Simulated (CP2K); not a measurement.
**AlCCl3O (Al(CO)Cl3): GFN0-xTB**

Aim: the energy change on altering one bond length of AlCCl3O (Al(CO)Cl3) at GFN0-xTB, from 2 runs. 

The calculation is run with CP2K 2026.2.

2 further runs of the same task are left out: 1 that didn't finish, 1 set aside as unsound or not needed.

### 1 The molecule

The species is AlCCl3O (6 atoms), meant as a singlet with charge 0. As SMILES, `[O+]#[C-]->[Al]([Cl])([Cl])[Cl]`. Geometry: a GFN2-xTB relaxation, a rough one for these elements and not checked as a minimum.

Bond lengths: Al1–C2 2.126 Å, C2–O3 1.120 Å, Al1–Cl4 2.071 Å, Al1–Cl5 2.022 Å, Al1–Cl6 2.048 Å. Angles: Al1–C2–O3 151.7°, C2–Al1–Cl4 79.8°, C2–Al1–Cl5 116.9°, C2–Al1–Cl6 90.7°, Cl4–Al1–Cl5 119.5°, Cl4–Al1–Cl6 114.7°, Cl5–Al1–Cl6 122.0°.

### 2 Energy and gradient at GFN0-xTB

molecule.pdb

```
HETATM    1 Al   MOL A   1      -0.225   0.038  -0.760  1.00  0.00          AL
HETATM    2 C    MOL A   1       0.121   0.268   1.325  1.00  0.00           C
HETATM    3 O    MOL A   1       0.570  -0.071   2.294  1.00  0.00           O
HETATM    4 Cl   MOL A   1       1.842  -0.082  -0.717  1.00  0.00          CL
HETATM    5 Cl   MOL A   1      -1.114   1.583  -1.714  1.00  0.00          CL
HETATM    6 Cl   MOL A   1      -1.193  -1.736  -0.428  1.00  0.00          CL
END
```

qs.inp

```
&GLOBAL
  PROJECT_NAME qs
  RUN_TYPE ENERGY_FORCE
  PRINT_LEVEL MEDIUM
&END

&FORCE_EVAL
  METHOD Quickstep
  &DFT
    CHARGE 0
    MULTIPLICITY 1
    &QS
      METHOD XTB
      EPS_DEFAULT 1.0E-10
      &XTB
        GFN_TYPE 0
        CHECK_ATOMIC_CHARGES F
      &END
    &END
    &POISSON
      PERIODIC NONE
      POISSON_SOLVER ANALYTIC
    &END
    &SCF
      SCF_GUESS ATOMIC
      EPS_SCF 1.0E-06
      MAX_SCF 150
      ADDED_MOS 8
      &DIAGONALIZATION
        ALGORITHM STANDARD
      &END
      &MIXING
        METHOD DIRECT_P_MIXING
        ALPHA 0.4
      &END
      &SMEAR ON
        METHOD FERMI_DIRAC
        ELECTRONIC_TEMPERATURE [K] 300
      &END
    &END
    &PRINT
      &MOMENTS
        PERIODIC F
        REFERENCE COM
        MAX_MOMENT 1
      &END
      &MO ON
        ENERGIES T
        OCCUPATION_NUMBERS T
        NDIGITS 6
        &EACH
          QS_SCF 0
        &END
        ADD_LAST NUMERIC
      &END
      &HIRSHFELD OFF
      &END
    &END
  &END
  &SUBSYS
    &CELL
      ABC [angstrom] 19 19.3 20
      PERIODIC NONE
    &END
    &TOPOLOGY
      COORD_FILE_NAME molecule.pdb
      COORD_FILE_FORMAT PDB
      CONN_FILE_FORMAT OFF
      &CENTER_COORDINATES
      &END
    &END
  &END
  &PRINT
    &FORCES ON
    &END
  &END
&END
```

Launch:

```
OMP_NUM_THREADS=1 cp2k.psmp -i qs.inp > qs.out 2>&1
```

What it wrote:

```text
CP2K| version string:                                       CP2K version 2026.2
[...]
 GLOBAL| Method name                                                        CP2K
[...]
 GLOBAL| Run type                                                   ENERGY_FORCE
[...]
                             - Atoms:                                          6
[...]
                             - Spherical basis functions:                     44
[...]
 Number of electrons:                                                         34
[...]
  Fermi energy:                                                -0.28929413644194
[...]
 TB_DIPOLE| Moment [Debye]          0.28073929       1.06987530       6.20442022
 TB_DIPOLE| Derivative [a.u.]       0.00000000       0.00000000       0.00000000
[...]
 ENERGY| Total FORCE_EVAL ( QS ) energy [hartree]            -19.657313720469752
 FORCES| Atomic forces [hartree/bohr]
 FORCES|   Atom     x               y               z               |f|
 FORCES|      1  4.13325052E-03  2.65830372E-03  2.03472440E-02   2.09322879E-02
 FORCES|      2  7.41611816E-03 -8.55672963E-03  4.49550684E-02   4.63591912E-02
 FORCES|      3 -1.77109278E-02  1.48427587E-02 -3.89983398E-02   4.53305080E-02
 FORCES|      4  2.87097226E-02 -3.04671174E-03 -1.39074847E-02   3.20460412E-02
 FORCES|      5 -9.27041759E-03  1.48385935E-02 -9.62133129E-03   1.99673362E-02
 FORCES|      6 -1.32777459E-02 -2.07362146E-02 -2.77515657E-03   2.47788343E-02
 FORCES| Sum    -4.33680869E-17 -1.04083409E-16 -3.26561694E-16
 FORCES| Total atomic force                                       3.45480372E-16
[...]
```

Wall time 0.38 s (1 thread of Arm Neoverse N1, shared host); peak memory 0.14 GiB.

### 3 The distorted shape, same level

molecule.pdb

```
HETATM    1 Al   MOL A   1      -0.191   0.061  -0.552  1.00  0.00          AL
HETATM    2 C    MOL A   1       0.121   0.268   1.325  1.00  0.00           C
HETATM    3 O    MOL A   1       0.570  -0.071   2.294  1.00  0.00           O
HETATM    4 Cl   MOL A   1       1.876  -0.059  -0.509  1.00  0.00          CL
HETATM    5 Cl   MOL A   1      -1.079   1.606  -1.505  1.00  0.00          CL
HETATM    6 Cl   MOL A   1      -1.158  -1.713  -0.219  1.00  0.00          CL
END
```

gas.inp

```
&FORCE_EVAL
   METHOD QUICKSTEP
   &DFT
      CHARGE 0
      MULTIPLICITY 1
      &QS
         METHOD XTB
         EPS_DEFAULT 1.0E-10
         &XTB
            GFN_TYPE 0
            CHECK_ATOMIC_CHARGES F
         &END XTB
      &END QS
      &POISSON
         PERIODIC NONE
         POISSON_SOLVER ANALYTIC
      &END POISSON
      &SCF
         SCF_GUESS ATOMIC
         EPS_SCF 1.0E-06
         MAX_SCF 150
         ADDED_MOS 8
         &DIAGONALIZATION
            ALGORITHM STANDARD
         &END DIAGONALIZATION
         &MIXING
            METHOD DIRECT_P_MIXING
            ALPHA 0.4
         &END MIXING
         &SMEAR ON
            METHOD FERMI_DIRAC
            ELECTRONIC_TEMPERATURE [K] 300
         &END SMEAR
      &END SCF
      &PRINT
         &MOMENTS
            PERIODIC F
            REFERENCE COM
            MAX_MOMENT 1
         &END MOMENTS
         &MO ON
            ENERGIES T
            OCCUPATION_NUMBERS T
            NDIGITS 6
            &EACH
               QS_SCF 0
            &END EACH
            ADD_LAST NUMERIC
         &END MO
         &HIRSHFELD OFF
         &END HIRSHFELD
      &END PRINT
   &END DFT
   &SUBSYS
      &CELL
         ABC [angstrom] 19 19.3 19.8
         PERIODIC NONE
      &END CELL
      &TOPOLOGY
         COORD_FILE_NAME molecule.pdb
         COORD_FILE_FORMAT PDB
         CONN_FILE_FORMAT OFF
         &CENTER_COORDINATES
         &END CENTER_COORDINATES
      &END TOPOLOGY
   &END SUBSYS
   &PRINT
      &FORCES ON
      &END FORCES
   &END PRINT
&END FORCE_EVAL
&GLOBAL
   PROJECT gas
   RUN_TYPE ENERGY_FORCE
   PRINT_LEVEL MEDIUM
&END GLOBAL
```

Launch:

```
OMP_NUM_THREADS=1 cp2k.psmp -i gas.inp > gas.out 2>&1
```

What it wrote:

```text
CP2K| version string:                                       CP2K version 2026.2
[...]
 GLOBAL| Method name                                                        CP2K
[...]
 GLOBAL| Run type                                                   ENERGY_FORCE
[...]
                             - Atoms:                                          6
[...]
                             - Spherical basis functions:                     44
[...]
 Number of electrons:                                                         34
[...]
  Fermi energy:                                                -0.29104331703712
[...]
 TB_DIPOLE| Moment [Debye]          0.25101899       1.06715256       5.87662114
 TB_DIPOLE| Derivative [a.u.]       0.00000000       0.00000000       0.00000000
[...]
 ENERGY| Total FORCE_EVAL ( QS ) energy [hartree]            -19.649600671899023
 FORCES| Atomic forces [hartree/bohr]
 FORCES|   Atom     x               y               z               |f|
 FORCES|      1 -1.15230974E-03  9.94151811E-04 -5.53620740E-03   5.74158062E-03
 FORCES|      2  8.29176944E-03 -1.34842618E-03  7.62875360E-02   7.67486798E-02
 FORCES|      3 -1.67274546E-02  1.36624487E-02 -3.50172431E-02   4.11421628E-02
 FORCES|      4  3.53107312E-02 -4.23240146E-03 -1.86698528E-02   4.01662093E-02
 FORCES|      5 -1.02577252E-02  1.60704271E-02 -1.21857755E-02   2.26268133E-02
 FORCES|      6 -1.54650111E-02 -2.51462000E-02 -4.87845717E-03   2.99215188E-02
 FORCES| Sum     1.21430643E-16  6.93889390E-17  2.73218947E-16
 FORCES| Total atomic force                                       3.06934552E-16
[...]
```

Run time: 0.38 s. Hardware: 1 thread of Arm Neoverse N1, shared host; peak memory 0.14 GiB.

### 4 What came out

At GFN0-xTB:

| quantity | value |
| --- | --- |
| first shape: total energy | -19.65731 Eh |
| first shape: dipole moment (from atomic charges alone) | 6.30 D |
| first shape: HOMO energy | -11.62 eV |
| first shape: LUMO energy | -6.99 eV |
| first shape: HOMO–LUMO gap | 4.63 eV |
| first shape: dispersion energy | -6.41 kJ/mol |
| first shape: largest force on an atom | 2.384 eV/Å |
| distorted shape: total energy | -19.64960 Eh |
| distorted shape: dipole moment (from atomic charges alone) | 5.98 D |
| distorted shape: HOMO energy | -11.57 eV |
| distorted shape: LUMO energy | -7.04 eV |
| distorted shape: HOMO–LUMO gap | 4.53 eV |
| distorted shape: dispersion energy | -6.48 kJ/mol |
| distorted shape: largest force on an atom | 3.947 eV/Å |
| energy change with the Al1–C2 bond shortened from 2.126 to 1.914 Å | 0.210 eV |

What this shows: With the Al1–C2 bond shortened from 2.126 to 1.914 Å the energy rises by 0.21 eV (4.8 kcal/mol). The first shape isn't relaxed at this level, so the change isn't measured from a minimum. The largest force (first shape) is 2.38 eV/Å: the shape isn't a stationary point for this species at this level. The dipole (first shape) comes from point charges on the atoms alone, without atomic dipoles, so it is partial. The dipole (distorted shape) comes from point charges on the atoms alone, without atomic dipoles, so it is partial.
